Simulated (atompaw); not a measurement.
# Promethium: generating and testing a PAW (atompaw) potential

Do these settings give a usable potential? It is generated, then checked for scattering, ghosts and hardness.

Program: atompaw 4.2.0.5. Reference atom: PBE, scalar-relativistic, spherical and spin-unpolarised. All values are calculated.

### 1 Settings

The settings as typed:

* element: promethium (Pm, Z = 61)
* type: PAW
* frozen core: [Kr] 4d10
* valence charge: 15
* reference configuration: 4f5 5s2 5p6 5d0 6s1.5 6p0 (charge +0.5)
* partial waves: 5s (bound): rc 1.75 bohr; 6s (bound): rc 2.40 bohr; 5p (bound): rc 2.15 bohr; 6p (bound, empty): rc 3.00 bohr; 5d (bound, empty): rc 3.00 bohr; 5d channel at 0.15 Ry: rc 3.00 bohr; 4f (bound): rc 1.45 bohr; 4f channel at 2.7 Ry: rc 1.45 bohr
* local potential: bessel scheme, radius 2.60 bohr
* core correction: smooth core density matched at 2.15 bohr
* augmentation charge: sinc compensation charge, radius 3.00 bohr; PAW radius 3.00 bohr; waves and projectors: custom polynom2 7 10 vanderbiltortho

An earlier all-electron run gives the scale for the radii.

All-electron outer shells of the reference configuration (PBE, scalar-relativistic, ld1.x):

```
shell  level (eV)  outermost node (bohr)  outermost maximum (bohr)
   4p     -239.54                   0.31                      0.58
   4d     -125.61                   0.29                      0.60
   5s      -44.76                   0.70                      1.29
   5p      -25.56                   0.75                      1.46
   6s       -5.85                   1.73                      3.63
   4f       -5.01                      –                      0.64
   5d       -4.41                   0.86                      2.17
   6p       -3.17                   2.08                      4.66
```

### 2 Generating the potential

Pm.input reads:

```
Pm 61
GGA-PBE scalarrelativistic loggrid 2001 logderivrange -5 5 251
6 6 5 4 0 0
6 0 1.5
6 1 0
5 2 0
4 3 5
0 0 0
c
c
c
c
v
v
c
c
c
v
v
c
c
v
v
3
3.00 3.00 2.60 2.15
n
n
y
0.15
n
y
2.7
n
custom polynom2 7 10 vanderbiltortho sinc
bessel
1.75
2.40
2.15
3.00
3.00
3.00
1.45
1.45
PWSCFOUT
UPFDX 0.0125d0 UPFXMIN -7.d0 UPFZMESH 61.d0
END
```

Run with:

```sh
$ atompaw < Pm.input > Pm.log
```

Output in the file Pm (summary file):

```text
 Completed calculations for Pm (AE)

 Exchange-correlation type: GGA, Perdew-Burke-Ernzerhof

 Radial integration grid is logarithmic 
 r0 =   1.1058793E-04 h =   6.7458638E-03   n =      2001 rmax =   8.0000000E+01

 Scalar relativistic calculation

 AEatom converged in  81 iterations
   nz     =  61.00
   delta  =       2.179663303673E-16

 All Electron Orbital energies:         
  n  l      occupancy      energy
  1  0      2.0000000E+00 -3.3094515E+03
  2  0      2.0000000E+00 -5.3824757E+02
  3  0      2.0000000E+00 -1.1753662E+02
  4  0      2.0000000E+00 -2.3537109E+01
  5  0      2.0000000E+00 -3.2898551E+00
  6  0      1.5000000E+00 -4.3002397E-01
  2  1      6.0000000E+00 -4.8066521E+02
  3  1      6.0000000E+00 -9.9458739E+01
  4  1      6.0000000E+00 -1.7606150E+01
  5  1      6.0000000E+00 -1.8783883E+00
  6  1      0.0000000E+00 -2.3268511E-01
  3  2      1.0000000E+01 -7.4693264E+01
  4  2      1.0000000E+01 -9.2320245E+00
  5  2      0.0000000E+00 -3.2410671E-01
  4  3      5.0000000E+00 -3.6813661E-01

 Total energy
   Total                    :   -20040.95976192986200

 ---
 Completed calculations for Pm (SC)

 Exchange-correlation type: GGA, Perdew-Burke-Ernzerhof

 Radial integration grid is logarithmic 
 r0 =   1.1058793E-04 h =   6.7458638E-03   n =      2001 rmax =   8.0000000E+01

 Scalar relativistic calculation

 SCatom converged in   3 iterations
   nz     =  61.00
   delta  =       5.408248875275E-17

 Valence Electron Orbital energies:         
  n  l      occupancy      energy
   5  0      2.0000000E+00 -3.2898551E+00
   6  0      1.5000000E+00 -4.3002397E-01
   5  1      6.0000000E+00 -1.8783883E+00
   6  1      0.0000000E+00 -2.3268511E-01
   5  2      0.0000000E+00 -3.2410671E-01
   4  3      5.0000000E+00 -3.6813661E-01

 Total energy
   Total                    :   -20040.95976192803937
   Valence                  :     -568.70677464194603

 PAW parameters: 
       lmax =            3
         rc =    3.0147036244253580     
        irc =         1515
   rc_shape =    3.0147036244253580     
    rc_vloc =    2.6164875860623056     
    rc_core =    2.1515609871816190     
   Vloc: truncated form - Vps(r)=A.sin(qr)/r for r<rc
   Projector type: improved polynomial pseudization + Vanderbilt ortho.
   Sinc^2 compensation charge shape zeroed at rc

 Number of basis functions     8
 No.   n  nodes  l      Energy         Cp coeff         Occ
  1    5    4    0   -0.3289855E+01 -0.2187758E+00  0.2000000E+01
  2    6    5    0   -0.4300240E+00  0.2083482E+02  0.1500000E+01
  3    5    3    1   -0.1878388E+01 -0.7069103E+00  0.6000000E+01
  4    6    4    1   -0.2326851E+00  0.2636813E+02  0.0000000E+00
  5    5    2    2   -0.3241067E+00 -0.2487340E+03  0.0000000E+00
  6  999    3    2    0.1500000E+00 -0.1115986E+02  0.0000000E+00
  7    4    0    3   -0.3681366E+00 -0.3886753E+00  0.5000000E+01
  8  999    1    3    0.2700000E+01 -0.2528632E+00  0.0000000E+00

 Eigenvalues of overlap operator (in the basis of projectors):
    1        2.43460632E-01
    2        2.90036774E-01
    3        3.25722327E-01
    4        4.46708337E-01
    5        2.64541678E+02
    6        6.68818316E+02
    7        1.04721388E+03
    8        3.12657380E+03

 Orbital leakage outside PAW augmentation regions
   orb  is_core?  %out_of_sphere
   1 0    T           0.00
   2 0    T           0.00
   3 0    T           0.00
   4 0    T           0.00
   5 0    F           0.60
   6 0    F          79.87
   2 1    T           0.00
   3 1    T          -0.00
   4 1    T           0.00
   5 1    F           3.11
   6 1    F          93.48
   3 2    T           0.00
   4 2    T           0.00
   5 2    F          42.59
   4 3    F           1.98

 Summary of PAW energies
   Total valence energy     :   -568.70676751937572
   Smooth energy            :     25.03661546786378
   One center               :   -593.74338298723956
   Smooth kinetic           :     30.00641551908760
   Vloc energy              :      5.40209352857169
   Smooth exch-corr         :    -11.87161461344938
   One-center xc            :   -445.24430617314027
```

Run time: 44 s. Hardware: 1 thread of Intel Xeon 6975P-C, shared host.

Partial waves on a coarse radial grid (AE all-electron, PS pseudo):

```tsv
r (bohr)	6s AE	6s PS	5d AE	5d PS
0.115	-0.0068	-0.0145	0.1441	0.0001
0.231	-0.0897	-0.0288	0.0801	0.0008
0.346	0.0810	-0.0422	-0.1181	0.0028
0.462	0.1627	-0.0546	-0.2347	0.0066
0.577	0.1084	-0.0652	-0.2363	0.0128
0.692	-0.0082	-0.0737	-0.1619	0.0220
0.808	-0.1256	-0.0795	-0.0511	0.0348
0.923	-0.2105	-0.0817	0.0671	0.0513
1.038	-0.2558	-0.0798	0.1792	0.0722
1.154	-0.2639	-0.0729	0.2792	0.0979
1.269	-0.2419	-0.0602	0.3631	0.1280
1.385	-0.1975	-0.0411	0.4320	0.1630
1.500	-0.1387	-0.0151	0.4858	0.2021
1.615	-0.0715	0.0179	0.5268	0.2450
1.731	0.0000	0.0582	0.5569	0.2911
1.846	0.0710	0.1045	0.5774	0.3385
1.962	0.1402	0.1562	0.5901	0.3864
2.077	0.2046	0.2104	0.5964	0.4319
2.192	0.2638	0.2651	0.5976	0.4732
2.308	0.3177	0.3178	0.5946	0.5084
2.423	0.3651	0.3651	0.5885	0.5348
2.538	0.4066	0.4066	0.5799	0.5513
2.654	0.4426	0.4426	0.5693	0.5574
2.769	0.4728	0.4728	0.5573	0.5540
2.885	0.4981	0.4981	0.5441	0.5437
3.000	0.5183	0.5183	0.5302	0.5302
```

### 3 Scattering by logarithmic derivatives

Taken from the files of the generation run. The phase is arctan(r·u′/u) with u = r·R, unwrapped, with energies in Ry. A pole is an energy at which the radial function vanishes at the test radius. The pseudo phase is shifted by a multiple of π to meet the all-electron one at the reference energy. Levels narrower than the energy grid can be missing from the poles. The last column is the largest difference on the grid between −1 and +1 Ry.

| channel | radius (bohr) | reference (Ry) | poles AE | poles PS | window around the reference with phases within 0.05 rad (Ry) | largest difference near zero (rad) |
| --- | --- | --- | --- | --- | --- | --- |
| s | 3.02 | -0.43 | -3.23, 2.33 | -3.23, 2.33 | below 4.9 | 0.000 |
| p | 3.02 | -0.23 | -1.70, 3.57 | -1.70, 2.98 | below 0.7 | 0.101 |
| d | 3.02 | -0.32 | 0.46 | 0.46 | below 2.2 | 0.001 |
| f | 3.02 | -0.37 | -0.32, 3.10 | -0.32, 3.11 | below 1.0 | 0.051 |

Phases (rad) along the scan:

```tsv
E (Ry)	p AE	p PS	f AE	f PS
-5.00	1.405	1.403	1.428	1.428
-4.52	1.393	1.391	1.421	1.421
-4.04	1.378	1.376	1.413	1.413
-3.56	1.357	1.355	1.404	1.404
-3.08	1.325	1.322	1.393	1.393
-2.60	1.257	1.254	1.379	1.380
-2.12	0.804	0.798	1.361	1.362
-1.64	-1.615	-1.616	1.337	1.339
-1.16	-1.762	-1.763	1.300	1.302
-0.68	-1.851	-1.851	1.213	1.218
-0.20	-1.968	-1.968	-1.786	-1.781
0.28	-2.212	-2.217	-1.974	-1.964
0.76	-2.958	-3.025	-2.241	-2.213
1.24	-4.027	-4.112	-3.137	-3.058
1.72	-4.402	-4.460	-4.202	-4.183
2.20	-4.548	-4.598	-4.514	-4.512
2.68	-4.627	-4.676	-4.643	-4.643
3.16	-4.678	-4.732	-4.721	-4.720
3.64	-4.718	-4.782	-4.785	-4.779
4.12	-4.752	-4.835	-4.854	-4.837
4.60	-4.786	-4.904	-4.957	-4.908
```

### 4 Cutoff and ghost test in a Bessel basis

This step uses the generator's waves and projectors in a separate script. Basis: spherical Bessel functions vanishing at 20 bohr, q² up to the cutoff; potential fixed at the reference.

All-electron valence levels (Ry): 5s -3.2899, 6s -0.4300, 5p -1.8784, 6p -0.2327, 5d -0.3241, 4f -0.3681. The lowest levels of each channel (Ry) by cutoff; the last column sums, over occupied levels, occupation times the distance from the level at 400 Ry. A positive value at high cutoff is not a bound level.

```tsv
cutoff (Ry)	s #1	s #2	p #1	p #2	d #1	f #1	Σ f·Δε (mRy)
8	-3.2866	-0.4252	-1.7977	-0.2317	-0.3125	0.0099	2374.4
18	-3.2896	-0.4296	-1.8783	-0.2326	-0.3229	0.0091	1874.0
35	-3.2898	-0.4300	-1.8783	-0.2327	-0.3240	-0.3053	301.0
55	-3.2898	-0.4300	-1.8784	-0.2327	-0.3241	-0.3244	205.1
90	-3.2898	-0.4300	-1.8784	-0.2327	-0.3241	-0.3339	157.3
140	-3.2898	-0.4300	-1.8784	-0.2327	-0.3241	-0.3388	133.1
230	-3.2898	-0.4300	-1.8784	-0.2327	-0.3241	-0.3555	49.7
400	-3.2898	-0.4300	-1.8784	-0.2327	-0.3241	-0.3654	0.0
```

The sum stays within 10 mRy only somewhere over 300 Ry and within 1 mRy only somewhere over 300 Ry. The sum leaves out empty levels, which can need more. Ghost test: no level below the all-electron spectrum of its channel (s, p, d, f tested).

### 5 Outcome

| quantity | value |
| --- | --- |
| cutoffs for 10 and 1 mRy, occupied levels | over 300 Ry and over 300 Ry |
| bound ghosts | none found |
| largest phase difference near zero energy, channels read | 0.101 rad |
| lowest eigenvalue of the overlap (Bessel basis) | 0.416 (s) |
| share of valence orbitals outside the PAW sphere | 5s 1 %, 6s 80 %, 5p 3 %, 6p 93 %, 5d 43 %, 4f 2 % |
| UPF file | written |

In words: It counts as very hard, with over 300 Ry needed at the looser tolerance. The slowest occupied level is 4f: taken alone it needs over 300 Ry to come within 1 mRy, against 15 Ry for 5s. The Bessel-basis test finds no level below the valence levels. Near zero energy the largest phase difference among the channels read is 0.10 rad, in the p channel.
